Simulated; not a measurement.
# BaCd: the cost of one run

Method: DFT PBE, scalar-relativistic, plane waves, PAW.

**1. The structure to begin with**

Symmetry: P-6m2, No. 187, hexagonal system. The conventional cell has a = 3.246 Å, b = 3.246 Å, c = 4.865 Å, α = 90.00°, β = 90.00°, γ = 120.00°. Around Mg (site symmetry -6m2) lie 6 Cd at 3.07 Å and 6 Mg at 3.25 Å. Cd (site symmetry -6m2) is surrounded by 6 Mg at 3.07 Å and 6 Cd at 3.25 Å.

Coordinates:

```cif
data_structure
_symmetry_space_group_name_H-M 'P 1'
_symmetry_Int_Tables_number 1
_cell_length_a 3.2456
_cell_length_b 3.2456
_cell_length_c 4.8646
_cell_angle_alpha 90.000
_cell_angle_beta 90.000
_cell_angle_gamma 120.000
_cell_volume 44.38
loop_
_atom_site_label
_atom_site_type_symbol
_atom_site_fract_x
_atom_site_fract_y
_atom_site_fract_z
_atom_site_occupancy
Mg1 Mg 0.00000 0.00000 0.50000 1
Cd1 Cd 0.66667 0.33333 0.00000 1
```

It goes back to an entry of the Materials Project, which need not be the stable form.

This cell was relaxed beforehand with the same method: volume 22.19 Å³/atom, gap on the mesh none (metal).

**2. Mg → Ba: the starting cell**

BaCd starts from the relaxed positions of MgCd, with all lengths scaled by 1.173, a guess from tabulated radii.

**3. A first look at the start (BaCd)**

input.yaml reads:

```yaml
crystal:
  lattice:
    - [3.807430309, 0.0, 0.0]
    - [-1.9037151545, 3.2973313707, 0.0]
    - [0.0, 0.0, 5.7067337898]
  atoms:
    - { symbol: Ba, position: [0.0, 0.0, 0.5] }
    - { symbol: Cd, position: [0.6666666667, 0.3333333333, 0.0] }
basis:
  ecutwfc: 420
kpoints:
  mp_grid: { grid: [6, 6, 4] }
hamiltonian:
  xc: pbe
scf:
  occupations: { method: gaussian, width: 0.1 }
output:
  forces: true
  stress: true
  eigenvalues: true
```

Q: Estimate wall time and peak memory on 1 thread of an Arm CPU, shared host.

About 2.4 s, with a peak of 0.33 GiB.
